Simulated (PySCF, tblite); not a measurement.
# C21H42Cl14Si14: electronic excitations, NMR shifts, part 3 of 3

tblite 0.8.0 and PySCF 2.14.0. Atoms count from 0.

## (4) NMR shifts: GIAO KT3/pcSseg-1

Job settings and geometry (Å):

```
{"job": {"kind": "nmr", "xc": "KT3", "basis": "pcSseg-1", "pop": false}, "charge": 0, "multiplicity": 1}
Si     0.161937     0.082055    -4.772453
Si    -0.558025    -2.571933    -2.722588
Si    -3.382000    -1.002565    -1.658639
Si    -2.086173     1.858970    -2.799717
Si     0.617692     3.381008    -1.669918
Si     2.629814     0.925175    -2.626991
Si     2.519981    -2.242516    -1.561424
Si     2.431974    -2.507569     1.693530
Si    -0.687280    -2.662128     2.814736
Si    -3.344420    -0.998388     1.652249
Si     0.927415     3.223954     1.564936
Si     2.736462     0.675168     2.664241
Si     0.138972     0.090668     4.776499
Si    -1.883380     1.872861     2.683226
C     -1.262093     1.319622    -4.433750
H     -2.081550     0.961429    -5.060800
H     -0.939443     2.250766    -4.905399
C     -0.214892    -1.756694    -4.406857
H      0.631892    -2.303195    -4.827081
H     -1.059238    -2.013703    -5.048585
C      1.952856     0.634265    -4.379076
H      2.099602     1.565609    -4.928079
H      2.604198    -0.089035    -4.871020
C     -2.397763    -2.551162    -2.193235
H     -2.490078    -3.283203    -1.391076
H     -2.944565    -2.989118    -3.029022
C      0.632497    -2.022413    -1.342430
H      0.358804    -2.592670    -0.458924
H      0.437447    -0.986423    -1.096398
C     -2.306866     0.553495    -1.426663
H     -1.339575     0.219957    -1.071045
H     -2.748002     1.097130    -0.594213
C     -4.281156    -1.325172     0.008022
H     -4.614049    -2.363548     0.013252
H     -5.196991    -0.733804     0.019653
C     -1.253438     3.406544    -2.043523
H     -1.793166     3.663183    -1.132729
H     -1.440206     4.237592    -2.722746
C      1.223943     1.574774    -1.527269
H      0.368201     0.940124    -1.724568
H      1.504647     1.408284    -0.493358
C      0.984978     4.292313    -0.025009
H      0.278887     5.115636     0.075537
H      1.966666     4.759153    -0.091164
C      3.465593    -0.609384    -1.855585
H      3.905106    -0.297860    -0.908340
H      4.318087    -0.851150    -2.490449
C      3.197560    -3.072300     0.029994
H      4.274521    -2.911535     0.068612
H      3.070838    -4.151255    -0.054091
C      0.866586    -3.523449     2.098925
H      1.154064    -4.294816     2.812411
H      0.559522    -4.070636     1.208572
C      1.970110    -0.661562     1.551039
H      0.900592    -0.610719     1.712947
H      2.144516    -0.365565     0.521806
C     -1.585584    -1.704470     1.428238
H     -1.653015    -2.404866     0.597711
H     -0.959548    -0.895601     1.071818
C     -0.299889    -1.745642     4.444009
H      0.512083    -2.314022     4.902900
H     -1.161981    -1.930850     5.088547
C     -3.399244     0.859084     2.101357
H     -4.146261     0.965642     2.888288
H     -3.824779     1.391394     1.251030
C     -0.510456     1.976985     1.371362
H     -0.078304     0.992322     1.252070
H     -0.997716     2.204353     0.427915
C      2.620990     2.375239     1.800511
H      3.247914     3.065337     2.365317
H      3.105117     2.289988     0.828139
C      1.922822     0.673105     4.385303
H      1.997634     1.689642     4.774917
H      2.567904     0.075892     5.031972
C     -1.250527     1.352781     4.400509
H     -0.936841     2.273874     4.895413
H     -2.120034     1.013916     4.966167
Cl     0.198649     0.087609    -6.838406
Cl    -0.219219    -4.578032    -2.960802
Cl    -4.792582    -0.719666    -3.094450
Cl    -3.959342     2.506767    -3.289331
Cl     1.501985     4.340810    -3.225733
Cl     4.125007     2.310860    -2.666874
Cl     2.941939    -3.413133    -3.167956
Cl     3.736606    -2.848030     3.209914
Cl    -1.904494    -4.225398     3.311169
Cl    -4.334253    -1.951503     3.149740
Cl     0.676851     4.401307     3.200676
Cl     4.736648     0.335408     2.839105
Cl     0.161294     0.116317     6.843596
Cl    -2.647738     3.764440     2.829410
```

Method: GIAO KT3/pcSseg-1 NMR shielding, non-relativistic, gas phase.

The log of the run:

```text
start: PBE on a coarse grid of 86916 points
cycle   1  E = -11314.7221590285  dE =  5.381e+00  |g| = 2.059e+00  |ddm| = 1.045e+01
cycle   2  E = -11313.6867388402  dE =  1.035e+00  |g| = 2.827e+00  |ddm| = 4.887e+00
cycle   3  E = -11315.7693929494  dE = -2.083e+00  |g| = 1.986e-01  |ddm| = 3.022e+00
cycle   4  E = -11315.7768800033  dE = -7.487e-03  |g| = 1.216e-01  |ddm| = 4.141e-01
cycle   5  E = -11315.7803386576  dE = -3.459e-03  |g| = 2.995e-02  |ddm| = 1.782e-01
cycle   6  E = -11315.7805699515  dE = -2.313e-04  |g| = 7.288e-03  |ddm| = 5.064e-02
final grid: 677560 points
cycle   7  E = -11410.9121236943  dE = -1.978e-01  |g| = 6.541e-01  |ddm| = 1.459e+00
cycle   8  E = -11410.9116422179  dE =  4.815e-04  |g| = 4.147e-01  |ddm| = 8.173e-01
cycle   9  E = -11410.9240435752  dE = -1.240e-02  |g| = 2.261e-01  |ddm| = 7.567e-01
cycle  10  E = -11410.9385054126  dE = -1.446e-02  |g| = 3.411e-02  |ddm| = 3.905e-01
cycle  11  E = -11410.9388265052  dE = -3.211e-04  |g| = 7.640e-03  |ddm| = 7.042e-02
cycle  12  E = -11410.9388388733  dE = -1.237e-05  |g| = 3.030e-03  |ddm| = 1.484e-02
cycle  13  E = -11410.9388364812  dE =  2.392e-06  |g| = 4.059e-04  |ddm| = 3.857e-03
cycle  14  E = -11410.9388395837  dE = -3.103e-06  |g| = 1.843e-04  |ddm| = 8.064e-04
cycle  15  E = -11410.9388366053  dE =  2.978e-06  |g| = 3.424e-05  |ddm| = 2.829e-04
converged SCF energy = -11410.9388366053

GIAO shielding tensors (ppm)
atom      isotropic    diamagn.    paramagn.     s11        s22        s33       span
  0 Si     337.078     875.666    -538.588    329.922    334.956    346.357     16.435
  1 Si     342.051     886.336    -544.285    325.235    339.470    361.448     36.213
  2 Si     347.871     885.469    -537.597    330.945    341.586    371.083     40.139
  3 Si     343.835     884.728    -540.893    327.105    342.192    362.209     35.104
  4 Si     348.147     886.355    -538.208    326.580    342.202    375.658     49.077
  5 Si     344.641     887.145    -542.504    325.090    339.705    369.129     44.039
  6 Si     347.515     886.538    -539.022    327.892    343.168    371.485     43.593
  7 Si     348.372     886.182    -537.810    327.250    341.563    376.302     49.053
  8 Si     343.389     884.556    -541.167    327.398    340.996    361.772     34.374
  9 Si     347.142     885.690    -538.547    329.146    342.417    369.863     40.717
 10 Si     347.437     886.857    -539.420    325.777    343.133    373.402     47.625
 11 Si     345.098     886.857    -541.760    326.924    339.860    368.509     41.585
 12 Si     336.610     875.704    -539.094    330.278    334.477    345.074     14.796
 13 Si     342.544     886.809    -544.265    325.048    338.763    363.822     38.775
 14 C      166.551     258.211     -91.660    143.231    169.122    187.299     44.069
 15 H       30.671      28.261       2.410     25.064     31.901     35.048      9.984
 16 H       30.618      28.714       1.904     27.214     30.170     34.470      7.256
 17 C      165.042     259.261     -94.219    143.638    166.952    184.537     40.899
 18 H       30.441      30.550      -0.109     26.096     31.167     34.059      7.963
 19 H       30.815      28.411       2.404     26.305     30.495     35.646      9.341
 20 C      165.850     259.681     -93.831    142.362    169.044    186.145     43.783
 21 H       30.600      28.842       1.758     25.709     31.181     34.911      9.202
 22 H       30.728      29.440       1.288     27.092     29.847     35.246      8.154
 23 C      161.820     265.185    -103.365    143.290    156.366    185.803     42.514
 24 H       31.028      39.689      -8.661     28.174     31.357     33.555      5.380
 25 H       30.843      30.801       0.042     25.640     31.151     35.738     10.098
 26 C      167.616     285.029    -117.413    159.456    168.514    174.878     15.422
 27 H       31.520      54.509     -22.989     26.240     29.694     38.627     12.387
 28 H       32.025      62.867     -30.842     29.308     29.815     36.952      7.645
 29 C      166.786     284.494    -117.708    158.832    168.000    173.526     14.693
 30 H       32.034      63.354     -31.320     28.934     30.388     36.780      7.846
 31 H       31.437      51.348     -19.911     26.689     29.783     37.840     11.151
 32 C      160.099     261.973    -101.874    138.785    161.811    179.702     40.917
 33 H       31.055      31.269      -0.214     26.551     30.945     35.669      9.118
 34 H       31.038      30.622       0.416     26.135     30.953     36.025      9.890
 35 C      161.564     265.395    -103.831    146.016    158.574    180.103     34.087
 36 H       31.126      40.650      -9.524     28.411     30.468     34.499      6.089
 37 H       30.992      30.814       0.177     26.104     30.485     36.386     10.281
 38 C      165.405     284.275    -118.870    152.157    171.272    172.787     20.630
 39 H       32.039      60.500     -28.461     29.061     30.258     36.797      7.736
 40 H       31.550      58.827     -27.277     25.875     29.881     38.894     13.019
 41 C      163.996     261.824     -97.829    142.334    166.123    183.530     41.196
 42 H       30.971      31.366      -0.395     26.433     30.503     35.977      9.544
 43 H       31.001      31.268      -0.267     26.392     30.505     36.107      9.715
 44 C      163.065     266.869    -103.804    149.445    156.789    182.959     33.514
 45 H       31.090      41.934     -10.844     27.748     30.364     35.158      7.411
 46 H       30.951      31.532      -0.581     26.383     30.363     36.106      9.723
 47 C      162.975     261.727     -98.752    141.026    164.911    182.987     41.960
 48 H       30.993      31.096      -0.103     26.408     30.610     35.961      9.553
 49 H       30.984      31.072      -0.088     26.309     30.643     36.001      9.691
 50 C      161.103     264.887    -103.784    144.245    158.331    180.732     36.487
 51 H       30.989      30.549       0.440     25.978     30.680     36.310     10.331
 52 H       31.109      40.291      -9.182     28.529     30.619     34.180      5.650
 53 C      165.213     284.472    -119.259    151.468    171.501    172.670     21.202
 54 H       31.988      60.734     -28.746     28.849     30.374     36.742      7.893
 55 H       31.522      58.278     -26.756     25.743     30.175     38.648     12.905
 56 C      166.775     284.659    -117.884    158.677    168.248    173.401     14.725
 57 H       31.555      51.727     -20.171     26.899     30.189     37.578     10.679
 58 H       31.995      63.396     -31.401     29.004     30.212     36.768      7.764
 59 C      166.236     258.120     -91.884    143.133    168.375    187.199     44.066
 60 H       30.637      28.967       1.670     27.211     30.328     34.373      7.162
 61 H       30.649      28.128       2.520     24.963     31.935     35.048     10.085
 62 C      162.117     265.917    -103.800    145.875    156.583    183.892     38.017
 63 H       30.905      31.093      -0.189     25.909     30.891     35.914     10.004
 64 H       31.035      40.538      -9.503     28.266     30.916     33.922      5.655
 65 C      166.929     285.660    -118.730    157.219    168.891    174.678     17.458
 66 H       31.913      62.648     -30.735     28.993     29.512     37.234      8.241
 67 H       31.564      56.467     -24.903     25.902     29.907     38.883     12.980
 68 C      162.673     267.237    -104.564    150.119    157.990    179.909     29.790
 69 H       31.016      31.662      -0.646     26.611     30.143     36.293      9.682
 70 H       31.122      42.608     -11.486     27.650     29.868     35.850      8.200
 71 C      166.554     259.648     -93.093    142.380    170.091    187.192     44.811
 72 H       30.564      30.199       0.365     27.368     29.913     34.410      7.042
 73 H       30.726      27.846       2.880     25.184     31.393     35.601     10.417
 74 C      165.411     259.367     -93.956    144.028    167.223    184.982     40.955
 75 H       30.528      29.633       0.895     25.997     31.202     34.386      8.389
 76 H       30.781      29.207       1.574     26.739     30.298     35.306      8.567
 77 Cl     839.732    1144.207    -304.475    782.734    790.333    946.130    163.395
 78 Cl     860.695    1152.789    -292.093    804.537    844.308    933.241    128.704
 79 Cl     866.648    1151.529    -284.882    819.801    863.083    917.058     97.257
 80 Cl     864.425    1151.506    -287.081    815.931    849.048    928.297    112.366
 81 Cl     876.086    1152.713    -276.627    839.095    868.214    920.951     81.855
 82 Cl     866.985    1153.275    -286.290    817.595    849.309    934.049    116.454
 83 Cl     876.084    1153.264    -277.180    844.402    864.526    919.324     74.922
 84 Cl     874.457    1152.098    -277.641    837.940    865.828    919.601     81.661
 85 Cl     862.979    1151.692    -288.712    813.365    848.659    926.914    113.549
 86 Cl     866.929    1151.793    -284.864    824.934    860.932    914.921     89.986
 87 Cl     880.035    1153.496    -273.461    849.349    868.960    921.798     72.449
 88 Cl     866.867    1152.784    -285.918    822.375    846.766    931.460    109.085
 89 Cl     838.606    1144.164    -305.557    779.627    790.272    945.920    166.293
 90 Cl     864.988    1153.205    -288.217    809.351    847.812    937.800    128.449
```

It took 47 s on 8 threads of AMD EPYC 9R45, shared host; peak memory 5.8 GiB.

The references, computed at this level on geometries of the same kind, shield at (ppm): $^{1}$H TMS 31.76, $^{13}$C TMS 184.7, $^{29}$Si TMS 361.7. Their shielding less the atom's gives the shift. The references are single molecules in the gas phase.

| atoms | environment | σ (ppm) | δ (ppm) |
| --- | --- | --- | --- |
| C32 | carbon bonded to 2 Si, 2 H | 160.1 | 24.6 |
| C50 | carbon bonded to 2 Si, 2 H | 161.1 | 23.6 |
| C35 | carbon bonded to 2 Si, 2 H | 161.6 | 23.2 |
| C23 | carbon bonded to 2 Si, 2 H | 161.8 | 22.9 |
| C62 | carbon bonded to 2 Si, 2 H | 162.1 | 22.6 |
| C68 | carbon bonded to 2 Si, 2 H | 162.7 | 22.0 |
| C47 | carbon bonded to 2 Si, 2 H | 163.0 | 21.7 |
| C44 | carbon bonded to 2 Si, 2 H | 163.1 | 21.7 |
| C41 | carbon bonded to 2 Si, 2 H | 164.0 | 20.7 |
| C17 | carbon bonded to 2 Si, 2 H | 165.0 | 19.7 |
| C53 | carbon bonded to 2 Si, 2 H | 165.2 | 19.5 |
| C38 | carbon bonded to 2 Si, 2 H | 165.4 | 19.3 |
| C74 | carbon bonded to 2 Si, 2 H | 165.4 | 19.3 |
| C20 | carbon bonded to 2 Si, 2 H | 165.9 | 18.9 |
| C59 | carbon bonded to 2 Si, 2 H | 166.2 | 18.5 |
| C14 | carbon bonded to 2 Si, 2 H | 166.6 | 18.2 |
| C71 | carbon bonded to 2 Si, 2 H | 166.6 | 18.2 |
| C56 | carbon bonded to 2 Si, 2 H | 166.8 | 17.9 |
| C29 | carbon bonded to 2 Si, 2 H | 166.8 | 17.9 |
| C65 | carbon bonded to 2 Si, 2 H | 166.9 | 17.8 |
| C26 | carbon bonded to 2 Si, 2 H | 167.6 | 17.1 |
| H18 | hydrogen on a carbon bonded to 2 Si | 30.44 | 1.32 |
| H75 | hydrogen on a carbon bonded to 2 Si | 30.53 | 1.23 |
| H72 | hydrogen on a carbon bonded to 2 Si | 30.56 | 1.20 |
| H21 | hydrogen on a carbon bonded to 2 Si | 30.60 | 1.16 |
| H16 | hydrogen on a carbon bonded to 2 Si | 30.62 | 1.14 |
| H60 | hydrogen on a carbon bonded to 2 Si | 30.64 | 1.12 |
| H61 | hydrogen on a carbon bonded to 2 Si | 30.65 | 1.11 |
| H15 | hydrogen on a carbon bonded to 2 Si | 30.67 | 1.09 |
| H73 | hydrogen on a carbon bonded to 2 Si | 30.73 | 1.03 |
| H22 | hydrogen on a carbon bonded to 2 Si | 30.73 | 1.03 |
| H76 | hydrogen on a carbon bonded to 2 Si | 30.78 | 0.98 |
| H19 | hydrogen on a carbon bonded to 2 Si | 30.82 | 0.94 |
| H25 | hydrogen on a carbon bonded to 2 Si | 30.84 | 0.92 |
| H63 | hydrogen on a carbon bonded to 2 Si | 30.90 | 0.86 |
| H46 | hydrogen on a carbon bonded to 2 Si | 30.95 | 0.81 |
| H42 | hydrogen on a carbon bonded to 2 Si | 30.97 | 0.79 |
| H49 | hydrogen on a carbon bonded to 2 Si | 30.98 | 0.78 |
| H51 | hydrogen on a carbon bonded to 2 Si | 30.99 | 0.77 |
| H37 | hydrogen on a carbon bonded to 2 Si | 30.99 | 0.77 |

Ring of atoms Si0, Si1, Si2, Si3, C14, C17, C23, C29: NICS(0) -1.6, NICS(1) -1.3, NICS(1)zz 2.5 ppm (means of both faces).

Ring of atoms Si0, Si1, Si5, Si6, C17, C20, C26, C44: NICS(0) -1.8, NICS(1) -1.7, NICS(1)zz 1.3 ppm (means of both faces).

Ring of atoms Si0, Si3, Si4, Si5, C14, C20, C35, C38: NICS(0) -2.3, NICS(1) -2.7, NICS(1)zz 1.4 ppm (means of both faces; NICS(1) differs between them: -4.1 and -1.4).

## (5) Summary of results

What follows sums up all 3 parts.

```
                                   quantity                                                                                                        value
              lowest singlet (PBE/def2-SVP)                                                                                  5.54 eV (224 nm), f = 0.000
   brightest single state of those computed                                                                                  state 3, 5.63 eV, f = 0.001
                             lowest triplet                                                                                                      5.52 eV
      surface potential, least and greatest                                                                                           -0.47 V and 1.35 V
 $^{13}$C shifts against TMS (KT3/pcSseg-1)              24.6, 23.6, 23.2, 22.9, 22.6, 22.0, 21.7, 21.7, 20.7, 19.7, 19.5, 19.3, 19.3, 18.9 ppm and more
  $^{1}$H shifts against TMS (KT3/pcSseg-1)              1.32, 1.23, 1.20, 1.16, 1.14, 1.12, 1.11, 1.09, 1.03, 1.03, 0.98, 0.94, 0.92, 0.86 ppm and more
$^{29}$Si shifts against TMS (KT3/pcSseg-1)                       25.1, 24.6, 19.6, 19.1, 18.3, 17.8, 17.0, 16.6, 14.5, 14.2, 14.2, 13.8, 13.5, 13.3 ppm
            shieldings of Cl (KT3/pcSseg-1)  Cl89 838.6, Cl77 839.7, Cl78 860.7, Cl85 863.0, Cl80 864.4, Cl90 865.0, Cl79 866.6, Cl88 866.9 ppm and more
```

In words: The first singlet state (HOMO→LUMO 1.00) lies at 5.54 eV and is dark; of the 6 states computed, the strongest absorption comes from state 3 at 5.63 eV. The lowest triplet lies 0.02 eV below the lowest singlet (triplets in Tamm-Dancoff, singlets in full TDDFT). At PBE/def2-SVP, counted by nearest atom on the grid, the HOMO lies on Cl80, Cl85 about 9 % each; C35, C50 about 6 % each, the LUMO on Si0, Si12 about 6 % each.
